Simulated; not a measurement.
# C3H9BO: an energy map over two coordinates

How does the energy of C₃H₉BO, SMILES BCCOC change over two coordinates at once? A grid of runs gives the map.

Computed with an electronic-structure code. Level: RKS PBE-D4/def2-SVP.

### 1 The system as given

SMILES `BCCOC`, 14 atoms, charge 0, spin multiplicity 1.

Atoms are counted from 1 here; the program's logs count them from 0.

Bond lengths: B1–C2 1.558 Å, B1–H6 1.221 Å, B1–H7 1.218 Å, C2–C3 1.520 Å, C2–H8 1.118 Å, C2–H9 1.118 Å, C3–O4 1.413 Å, C3–H10 1.121 Å, C3–H11 1.121 Å, O4–C5 1.405 Å, C5–H12 1.119 Å, C5–H13 1.119 Å, C5–H14 1.108 Å. Angles: C2–B1–H6 122.1°, C2–B1–H7 119.5°, H6–B1–H7 118.4°, B1–C2–C3 118.2°, B1–C2–H8 107.3°, B1–C2–H9 108.0°, C3–C2–H8 110.0°, C3–C2–H9 110.2°, H8–C2–H9 102.0°, C2–C3–O4 109.3°, C2–C3–H10 110.3°, C2–C3–H11 110.3°, O4–C3–H10 110.5°, O4–C3–H11 110.5°, H10–C3–H11 105.8°, C3–O4–C5 112.9°, O4–C5–H12 112.3°, O4–C5–H13 112.3° and more.

Coordinates:

```mol
C3H9BO
  3D, bonds by distance, orders not assigned

 14 13  0  0  0  0  0  0  0  0999 V2000
   -1.0797    2.0291    1.1121 B   0  0
   -1.0674    0.7612    0.2074 C   0  0
    0.2360   -0.0073    0.0669 C   0  0
    0.0334   -1.1208   -0.7794 O   0  0
    1.1959   -1.8876   -0.9632 C   0  0
   -0.0873    2.4073    1.7138 H   0  0
   -2.1090    2.6692    1.2332 H   0  0
   -1.8749    0.0812    0.5771 H   0  0
   -1.4534    1.0529   -0.8003 H   0  0
    1.0376    0.6590   -0.3458 H   0  0
    0.6020   -0.3395    1.0731 H   0  0
    2.0234   -1.2974   -1.4311 H   0  0
    1.5856   -2.3039   -0.0006 H   0  0
    0.9449   -2.7325   -1.6344 H   0  0
  1  2  8  0
  1  6  8  0
  1  7  8  0
  2  3  8  0
  2  8  8  0
  2  9  8  0
  3  4  8  0
  3 10  8  0
  3 11  8  0
  4  5  8  0
  5 12  8  0
  5 13  8  0
  5 14  8  0
M  END
```

This geometry comes from a loose relaxation at PBE in a small basis, which is not shown.

### 2 Relaxing the molecule

Contents of input.yaml:

```yaml
crystal:
  periodic: [false, false, false]
  atoms:
    - { symbol: B, position_ang: [-1.079749, 2.029071, 1.112086] }
    - { symbol: C, position_ang: [-1.067415, 0.761152, 0.207377] }
    - { symbol: C, position_ang: [0.235951, -0.00726, 0.066866] }
    - { symbol: O, position_ang: [0.03337, -1.120794, -0.779351] }
    - { symbol: C, position_ang: [1.195889, -1.88761, -0.963222] }
    - { symbol: H, position_ang: [-0.087273, 2.407284, 1.71383] }
    - { symbol: H, position_ang: [-2.109035, 2.669152, 1.233179] }
    - { symbol: H, position_ang: [-1.874914, 0.08123, 0.577064] }
    - { symbol: H, position_ang: [-1.453369, 1.05293, -0.800286] }
    - { symbol: H, position_ang: [1.037633, 0.659029, -0.34576] }
    - { symbol: H, position_ang: [0.602025, -0.339525, 1.073069] }
    - { symbol: H, position_ang: [2.023377, -1.297392, -1.431056] }
    - { symbol: H, position_ang: [1.585645, -2.303934, -0.000593] }
    - { symbol: H, position_ang: [0.944865, -2.732532, -1.634404] }
basis:
  gaussian: { orbitals: def2-SVP }
hamiltonian:
  xc: pbe
  dispersion: d4
output:
  forces: true
relax:
  f_tol: 0.003
  max_steps: 120
```

Command:

```sh
dft run input.yaml --threads 1 --pin off --max-ram 2560MiB --backend cpu --events-out ev --progress --plain --runs-dir out
```

What it wrote, cut to the lines that bear on the results:

```text
Warning: RAYON_NUM_THREADS=1 ignored (pool sized by the plan → 1); use --threads N
[...]
Functional definition: PBE
[...]
1293 factors; their error is unknown
[...]
mean field -5967.44358188 eV, -219.2995067555 hartree, gradient 5.6e-5 eV, S^2 0.000000; 0 other end points of the search recorded, 0 dependent functions left out
[...]
reference -5967.44362056 eV, -219.2995081771 hartree; 20, 20 occupied and 95, 95 virtual orbitals, 1293 factors
relax step   1: F+E_penalty+E_count = -5967.66155785 eV  Δ(F+E_penalty+E_count) = +0.000e0 eV  max|allowed force component| = 1.684e-2 eV/Å  Δτ_max = 0.0000 Å  (28 SCF iters, accepted)
[...]
relax step   2: F+E_penalty+E_count = -5967.66162002 eV  Δ(F+E_penalty+E_count) = -6.217e-5 eV  max|allowed force component| = 8.444e-3 eV/Å  Δτ_max = 0.0039 Å  (22 SCF iters, accepted)
[...]
relax step   3: F+E_penalty+E_count = -5967.66163520 eV  Δ(F+E_penalty+E_count) = -1.518e-5 eV  max|allowed force component| = 2.745e-3 eV/Å  Δτ_max = 0.0028 Å  (23 SCF iters, accepted)
1293 factors; their error is unknown
[...]
mean field -5967.44373269 eV, -219.2995122978 hartree, gradient 7.8e-6 eV, S^2 0.000000; 1 other end points of the search recorded, 0 dependent functions left out
[...]
reference -5967.44377139 eV, -219.2995137201 hartree; 20, 20 occupied and 95, 95 virtual orbitals, 1293 factors
Total energy: -5967.66167390 eV, -219.3075214896 hartree
Atom 0 at    -1.080709     2.029816     1.112129 Å, force     0.000213    -0.001480     0.001063 eV/Å
Atom 1 at    -1.065571     0.761768     0.208434 Å, force     0.002745     0.000397    -0.001255 eV/Å
Atom 2 at     0.236794    -0.007552     0.066775 Å, force     0.000233    -0.000687    -0.000130 eV/Å
Atom 3 at     0.034251    -1.121098    -0.779230 Å, force     0.000631     0.002317     0.001875 eV/Å
Atom 4 at     1.196070    -1.888994    -0.964141 Å, force    -0.000191    -0.000257    -0.000270 eV/Å
Atom 5 at    -0.091247     2.411794     1.716740 Å, force    -0.000469     0.000213    -0.000083 eV/Å
Atom 6 at    -2.111211     2.668735     1.231185 Å, force    -0.000959    -0.000287    -0.001285 eV/Å
Atom 7 at    -1.872983     0.082269     0.578658 Å, force    -0.001329     0.000329     0.000922 eV/Å
Atom 8 at    -1.452047     1.053406    -0.798876 Å, force    -0.001027     0.000080    -0.000257 eV/Å
Atom 9 at     1.037643     0.659500    -0.345879 Å, force     0.000583    -0.000740     0.000209 eV/Å
Atom 10 at     0.601914    -0.339099     1.073397 Å, force     0.000922    -0.000134    -0.000457 eV/Å
Atom 11 at     2.024208    -1.300006    -1.432367 Å, force    -0.000371     0.000241    -0.000064 eV/Å
Atom 12 at     1.586473    -2.306705    -0.002342 Å, force    -0.000448     0.000082    -0.000078 eV/Å
Atom 13 at     0.943417    -2.733034    -1.635684 Å, force    -0.000533    -0.000073    -0.000189 eV/Å
Dipole moment:     0.160391    -0.087810    -0.012972 e Å
```

Run time: 16 s. Hardware: 1 thread of Arm Neoverse V1, shared host; peak memory 0.14 GiB.

The steps of the relaxation:

| step | energy from step 1 (eV) | largest force component (eV/Å) |
| --- | --- | --- |
| 1 | 0.0000 | 0.0168 |
| 2 | -0.0001 | 0.0084 |
| 3 | -0.0001 | 0.0027 |

Distances of close pairs at the start and the end, largest changes first:

| bond | before (Å) | after (Å) | change (Å) |
| --- | --- | --- | --- |
| B1–C2 | 1.558 | 1.557 | -0.000 |
| C2–C3 | 1.520 | 1.519 | -0.000 |
| B1–H7 | 1.218 | 1.218 | +0.000 |
| C2–H9 | 1.118 | 1.118 | -0.000 |
| C3–H11 | 1.121 | 1.121 | -0.000 |
| O4–C5 | 1.405 | 1.405 | +0.000 |
| B1–H6 | 1.221 | 1.221 | +0.000 |
| C2–H8 | 1.118 | 1.118 | -0.000 |

### 3 The grid

The axes are (1) angle C3–O4–C5 (carried through 180): 13 values from 95.0 to 265.0 °; (2) change of the bonds O4–C3, O4–C5, all alike: 13 values from −0.155 to 0.240 Å.

Nothing else is relaxed (all other coordinates rigid). Energies count from the relaxed molecule at the same level. Points are written as (first, second).

Below, 3 of the grid's runs; all are launched alike.

### 4 Grid point (151.7°, 0.240 Å)

Contents of input.yaml:

```yaml
crystal:
  periodic: [false, false, false]
  atoms:
    - { symbol: B, position_ang: [-2.239322, 1.909899, 0.672957] }
    - { symbol: C, position_ang: [-1.724602, 0.645095, -0.075492] }
    - { symbol: C, position_ang: [-0.267449, 0.249908, 0.09365] }
    - { symbol: O, position_ang: [0.034251, -1.121098, -0.77923] }
    - { symbol: C, position_ang: [1.041538, -2.309376, -1.307425] }
    - { symbol: H, position_ang: [-1.518235, 2.578068, 1.396891] }
    - { symbol: H, position_ang: [-3.401366, 2.251997, 0.542762] }
    - { symbol: H, position_ang: [-2.388326, -0.205783, 0.218069] }
    - { symbol: H, position_ang: [-1.967673, 0.765078, -1.159746] }
    - { symbol: H, position_ang: [0.401544, 1.084695, -0.241281] }
    - { symbol: H, position_ang: [-0.034286, 0.085754, 1.177722] }
    - { symbol: H, position_ang: [1.903421, -1.905113, -1.895375] }
    - { symbol: H, position_ang: [1.465709, -2.911843, -0.465364] }
    - { symbol: H, position_ang: [0.457203, -2.985391, -1.962224] }
basis:
  gaussian: { orbitals: def2-SVP }
hamiltonian:
  xc: pbe
  dispersion: d4
output:
  forces: true
```

Command:

```sh
dft run input.yaml --threads 1 --pin off --max-ram 2560MiB --backend cpu --events-out ev --progress --plain --runs-dir out
```

What it wrote, cut to the lines that bear on the results:

```text
Warning: RAYON_NUM_THREADS=1 ignored (pool sized by the plan → 1); use --threads N
[...]
[... 1 set-up line as earlier in the session ...]
[...]
1293 factors; their error is unknown
[...]
mean field -5965.12373260 eV, -219.2142538671 hartree, gradient 3.7e-5 eV, S^2 0.000000; 0 other end points of the search recorded, 0 dependent functions left out
[...]
reference -5965.12377246 eV, -219.2142553319 hartree; 20, 20 occupied and 95, 95 virtual orbitals, 1293 factors
Total energy: -5965.32201021 eV, -219.2215404349 hartree
Atom 0 at    -2.239322     1.909899     0.672957 Å, force     0.194663     0.057484     0.107111 eV/Å
Atom 1 at    -1.724602     0.645095    -0.075492 Å, force     0.341271    -0.895809    -0.534882 eV/Å
Atom 2 at    -0.267449     0.249908     0.093650 Å, force     1.934777    -1.691510    -0.598720 eV/Å
Atom 3 at     0.034251    -1.121098    -0.779230 Å, force    -0.935872    -0.492186    -0.631190 eV/Å
Atom 4 at     1.041538    -2.309376    -1.307425 Å, force    -0.321452     2.826637     1.890922 eV/Å
Atom 5 at    -1.518235     2.578068     1.396891 Å, force    -0.020415     0.001603    -0.005559 eV/Å
Atom 6 at    -3.401366     2.251997     0.542762 Å, force     0.018992    -0.057764    -0.036313 eV/Å
Atom 7 at    -2.388326    -0.205783     0.218069 Å, force    -0.031628     0.009963    -0.004903 eV/Å
Atom 8 at    -1.967673     0.765078    -1.159746 Å, force    -0.030937     0.006002    -0.000750 eV/Å
Atom 9 at     0.401544     1.084695    -0.241281 Å, force    -0.035980    -0.430737    -0.177104 eV/Å
Atom 10 at    -0.034286     0.085754     1.177722 Å, force     0.017274    -0.308926    -0.349175 eV/Å
Atom 11 at     1.903421    -1.905113    -1.895375 Å, force    -0.317391     0.185771     0.170013 eV/Å
Atom 12 at     1.465709    -2.911843    -0.465364 Å, force    -0.264950     0.306645    -0.001523 eV/Å
Atom 13 at     0.457203    -2.985391    -1.962224 Å, force    -0.548351     0.482825     0.172073 eV/Å
Dipole moment:     0.128737    -0.074990    -0.013476 e Å
```

Run time: 4 s. Hardware: 1 thread of Arm Neoverse V1, shared host; peak memory 0.13 GiB.

On the map this point reads 2.34 eV.

[end of part 1 of 2]
